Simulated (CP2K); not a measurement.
**PBE/TZV2P-MOLOPT-PBE-GTH (core potential) run of BSiN2H5 (SMILES N[SiH]1BN1)**

What is the energy change on altering one bond length of BSiN2H5 at PBE/TZV2P-MOLOPT-PBE-GTH (core potential)? 

Program for the calculation: CP2K 2026.2.

## Step 1: The molecule

BSiN2H5: 9 atoms, total charge 0, spin state singlet. SMILES: `N[SiH]1BN1`. Geometry: relaxed at PBE0-D4/def2-TZVP. This is one conformer, not always the lowest.

Bond lengths: N1–Si2 1.702 Å, Si2–B3 1.914 Å, Si2–N4 1.755 Å, B3–N4 1.389 Å, N1–H5 1.006 Å, N1–H6 1.005 Å, Si2–H7 1.482 Å, B3–H8 1.190 Å, N4–H9 1.011 Å. Some angles: N1–Si2–B3 127.2°, N1–Si2–N4 121.8°, B3–Si2–N4 44.2°, Si2–B3–N4 61.8°, Si2–N4–B3 74.0°, N1–Si2–H7 105.5°, B3–Si2–H7 127.1°, N4–Si2–H7 113.4°, Si2–N1–H5 122.6°, Si2–N1–H6 123.2°.

## Step 2: A single-point energy at PBE/TZV2P-MOLOPT-PBE-GTH (core potential)

File mol.inp:

```
&GLOBAL
   PROJECT mol
   RUN_TYPE ENERGY
   PRINT_LEVEL MEDIUM
&END GLOBAL

&FORCE_EVAL
   METHOD Quickstep
   &DFT
      BASIS_SET_FILE_NAME BASIS_MOLOPT_UZH
      POTENTIAL_FILE_NAME POTENTIAL_UZH
      &QS
         METHOD GPW
         EPS_DEFAULT 1.0E-10
      &END QS
      ! plane-wave cutoff in Ry
      &MGRID
         CUTOFF 400
         REL_CUTOFF 50
         NGRIDS 4
      &END MGRID
      &POISSON
         PERIODIC NONE
         POISSON_SOLVER MULTIPOLE
      &END POISSON
      &SCF
         SCF_GUESS ATOMIC
         EPS_SCF 1.0E-06
         MAX_SCF 50
         &OT
            MINIMIZER DIIS
            PRECONDITIONER FULL_SINGLE_INVERSE
         &END OT
         &OUTER_SCF
            EPS_SCF 1.0E-06
            MAX_SCF 5
         &END OUTER_SCF
      &END SCF
      ! exchange and correlation
      &XC
         &XC_FUNCTIONAL PBE
         &END XC_FUNCTIONAL
      &END XC
      ! extra output
      &PRINT
         &MOMENTS
            PERIODIC F
            REFERENCE COM
            MAX_MOMENT 1
         &END MOMENTS
         &MO_CUBES
            NLUMO 5
            NHOMO -1
            WRITE_CUBE F
         &END MO_CUBES
         &HIRSHFELD OFF
         &END HIRSHFELD
      &END PRINT
   &END DFT
   &SUBSYS
      &CELL
         ABC 10 12.2 9.9
         PERIODIC NONE
      &END CELL
      &COORD
         UNIT bohr
         N     -1.2052673     3.0010741     0.4123382
         Si     0.4892501     0.3316469     1.0024997
         B     -0.4420069    -3.0723167     0.2082478
         N      1.2292668    -1.8360579    -1.3953738
         H     -0.4181964     4.7305514     0.4023227
         H     -2.9513743     2.9806650    -0.3350484
         H      2.7234733     1.1733310     2.4664705
         H     -1.4008540    -5.1067959     0.2161847
         H      2.1429494    -2.2895922    -3.0101447
      &END COORD
      &TOPOLOGY
         &CENTER_COORDINATES
         &END CENTER_COORDINATES
      &END TOPOLOGY
      &KIND N
         BASIS_SET TZV2P-MOLOPT-PBE-GTH-q5
         POTENTIAL GTH-PBE-q5
      &END KIND
      &KIND Si
         BASIS_SET TZV2P-MOLOPT-PBE-GTH-q4
         POTENTIAL GTH-PBE-q4
      &END KIND
      &KIND B
         BASIS_SET TZV2P-MOLOPT-PBE-GTH-q3
         POTENTIAL GTH-PBE-q3
      &END KIND
      &KIND H
         BASIS_SET TZV2P-MOLOPT-PBE-GTH-q1
         POTENTIAL GTH-PBE-q1
      &END KIND
   &END SUBSYS
&END FORCE_EVAL
```

Command:

```bash
$ OMP_NUM_THREADS=1 cp2k.psmp -i mol.inp > mol.out 2>&1
```

Log:

```text
CP2K| version string:                                       CP2K version 2026.2
[...]
 GLOBAL| Method name                                                        CP2K
[...]
 GLOBAL| Run type                                                         ENERGY
[...]
 DFT| Spin restricted Kohn-Sham (RKS) calculation                            RKS
 DFT| Multiplicity                                                             1
[...]
 DFT| Charge                                                                   0
[...]
 FUNCTIONAL| PBE:
 QS| Method:                                                                 GPW
[...]
 QS| Density cutoff [a.u.]:                                                200.0
[...]
 QS| Relative density cutoff [a.u.]:                                        25.0
[...]
                             - Atoms:                                          9
[...]
                             - Spherical basis functions:                    186
[...]
 Number of electrons:                                                         22
[...]
     1 OT DIIS     0.80E-01    1.3     0.11449145       -27.3768593624 -2.74E+01
[...]
    26 OT DIIS     0.80E-01    1.4     0.00000091       -29.6267403754 -4.43E-10
  *** SCF run converged in    26 steps ***
[...]
  Overlap energy of the core charge distribution:               0.00000334949790
  Self energy of the core charge distribution:                -73.03933850701939
  Core Hamiltonian energy:                                     21.53815193284628
  Hartree energy:                                              31.04914624206850
  Exchange-correlation energy:                                 -9.17470339278431
  Total energy:                                               -29.62674037539104
[...]
                     Mulliken Population Analysis
 #  Atom  Element  Kind  Atomic population                           Net charge
       1     N        1          5.294885                             -0.294885
       2     Si       2          3.475815                              0.524185
       3     B        3          2.758394                              0.241606
       4     N        1          5.471498                             -0.471498
       5     H        4          0.930531                              0.069469
       6     H        4          0.937517                              0.062483
       7     H        4          1.102341                             -0.102341
       8     H        4          1.018982                             -0.018982
       9     H        4          1.010037                             -0.010037
 # Total charge                             22.000000                  0.000000
[...]
  Dipole moment [Debye]
    X=  0.1565915E+00 Y=  0.1360185E+01 Z= -0.1514353E+01  Total=      2.0415405
[...]
 HOMO - LUMO gap [eV] :    4.274239
 ENERGY| Total FORCE_EVAL ( QS ) energy [hartree]            -29.626740375391037
[...]
```

Wall time 39 s (1 thread of Arm Neoverse V2, shared host); peak memory 0.91 GiB.

## Step 3: The distorted shape

File molecule.xyz:

```xyz
9

N     -1.086148     2.294396     0.062051
Si     0.258900     0.175500     0.530500
B     -0.233900    -1.625800     0.110200
N      0.650500    -0.971600    -0.738400
H     -0.669648     3.209596     0.056751
H     -2.010148     2.283596    -0.333449
H      1.441200     0.620900     1.305200
H     -0.741300    -2.702400     0.114400
H      1.134000    -1.211600    -1.592900
```

File molecule.inp:

```
&GLOBAL
   PROJECT molecule
   RUN_TYPE ENERGY
   PRINT_LEVEL MEDIUM
&END GLOBAL

&FORCE_EVAL
   METHOD Quickstep
   &DFT
      BASIS_SET_FILE_NAME BASIS_MOLOPT_UZH
      POTENTIAL_FILE_NAME POTENTIAL_UZH
      CHARGE 0
      MULTIPLICITY 1
      &QS
         METHOD GPW
         EPS_DEFAULT 1.0E-10
      &END QS
      &MGRID
         CUTOFF 400
         REL_CUTOFF 50
         NGRIDS 4
      &END MGRID
      &POISSON
         PERIODIC NONE
         POISSON_SOLVER MULTIPOLE
      &END POISSON
      &SCF
         SCF_GUESS ATOMIC
         EPS_SCF 1.0E-06
         MAX_SCF 30
         &OT ON
            MINIMIZER CG
            PRECONDITIONER FULL_SINGLE_INVERSE
         &END OT
         &OUTER_SCF
            EPS_SCF 1.0E-06
            MAX_SCF 10
         &END OUTER_SCF
      &END SCF
      &XC
         &XC_FUNCTIONAL PBE
         &END XC_FUNCTIONAL
      &END XC
      &PRINT
         &MOMENTS
            PERIODIC F
            REFERENCE COM
            MAX_MOMENT 1
         &END MOMENTS
         &MO_CUBES
            NLUMO 5
            NHOMO -1
            WRITE_CUBE F
         &END MO_CUBES
         &HIRSHFELD OFF
         &END HIRSHFELD
      &END PRINT
   &END DFT
   &SUBSYS
      &CELL
         ABC [angstrom] 10.5 12.9 9.9
         PERIODIC NONE
      &END CELL
      &TOPOLOGY
         COORD_FILE_NAME molecule.xyz
         COORD_FILE_FORMAT XYZ
         &CENTER_COORDINATES
         &END CENTER_COORDINATES
      &END TOPOLOGY
      &KIND N
         BASIS_SET TZV2P-MOLOPT-PBE-GTH-q5
         POTENTIAL GTH-PBE-q5
      &END KIND
      &KIND Si
         BASIS_SET TZV2P-MOLOPT-PBE-GTH-q4
         POTENTIAL GTH-PBE-q4
      &END KIND
      &KIND B
         BASIS_SET TZV2P-MOLOPT-PBE-GTH-q3
         POTENTIAL GTH-PBE-q3
      &END KIND
      &KIND H
         BASIS_SET TZV2P-MOLOPT-PBE-GTH-q1
         POTENTIAL GTH-PBE-q1
      &END KIND
   &END SUBSYS
&END FORCE_EVAL
```

Command:

```bash
$ OMP_NUM_THREADS=1 cp2k.psmp molecule.inp > molecule.out
```

Log:

```text
CP2K| version string:                                       CP2K version 2026.2
[...]
 GLOBAL| Method name                                                        CP2K
[...]
 GLOBAL| Run type                                                         ENERGY
[...]
 DFT| Spin restricted Kohn-Sham (RKS) calculation                            RKS
 DFT| Multiplicity                                                             1
[...]
 DFT| Charge                                                                   0
[...]
 FUNCTIONAL| PBE:
 QS| Method:                                                                 GPW
[...]
 QS| Density cutoff [a.u.]:                                                200.0
[...]
 QS| Relative density cutoff [a.u.]:                                        25.0
[...]
                             - Atoms:                                          9
[...]
                             - Spherical basis functions:                    186
[...]
 Number of electrons:                                                         22
[...]
     1 OT CG       0.80E-01    1.4     0.11102374       -27.2415797782 -2.72E+01
[...]
     3 OT CG       0.68E-01    1.5     0.00000095       -29.5156603391 -2.74E-10
  *** SCF run converged in     3 steps ***
[...]
  Overlap energy of the core charge distribution:               0.00000334446639
  Self energy of the core charge distribution:                -73.03933850701939
  Core Hamiltonian energy:                                     21.10818999308997
  Hartree energy:                                              31.41906991991626
  Exchange-correlation energy:                                 -9.00358508957236
  Total energy:                                               -29.51566033911913
[...]
                     Mulliken Population Analysis
 #  Atom  Element  Kind  Atomic population                           Net charge
       1     N        1          5.443568                             -0.443568
       2     Si       2          3.363636                              0.636364
       3     B        3          2.727420                              0.272580
       4     N        1          5.443802                             -0.443802
       5     H        4          0.981690                              0.018310
       6     H        4          0.981110                              0.018890
       7     H        4          1.058038                             -0.058038
       8     H        4          1.012574                             -0.012574
       9     H        4          0.988162                              0.011838
 # Total charge                             22.000000                 -0.000000
[...]
  Dipole moment [Debye]
    X=  0.1886410E+01 Y= -0.1957730E+01 Z= -0.1120848E+01  Total=      2.9406716
[...]
 HOMO - LUMO gap [eV] :    1.557324
 ENERGY| Total FORCE_EVAL ( QS ) energy [hartree]            -29.515660339119130
[...]
```

It took 78 s on 1 thread of Arm Neoverse V2, shared host; peak memory 0.97 GiB.

## Step 4: Results

At PBE/TZV2P-MOLOPT-PBE-GTH (core potential):

| quantity | value |
| --- | --- |
| first shape: total energy | -29.62674 Eh |
| first shape: dipole moment | 2.04 D |
| first shape: HOMO energy | -5.45 eV |
| first shape: LUMO energy | -1.17 eV |
| first shape: HOMO–LUMO gap | 4.27 eV |
| distorted shape: total energy | -29.51566 Eh |
| distorted shape: dipole moment | 2.94 D |
| distorted shape: HOMO energy | -4.29 eV |
| distorted shape: LUMO energy | -2.73 eV |
| distorted shape: HOMO–LUMO gap | 1.56 eV |
| energy change with the N1–Si2 bond stretched from 1.702 to 2.553 Å | 3.023 eV |

With the N1–Si2 bond stretched from 1.702 to 2.553 Å the energy rises by 3.02 eV (70 kcal/mol). The first shape isn't relaxed at this level, so the change isn't measured from a minimum.
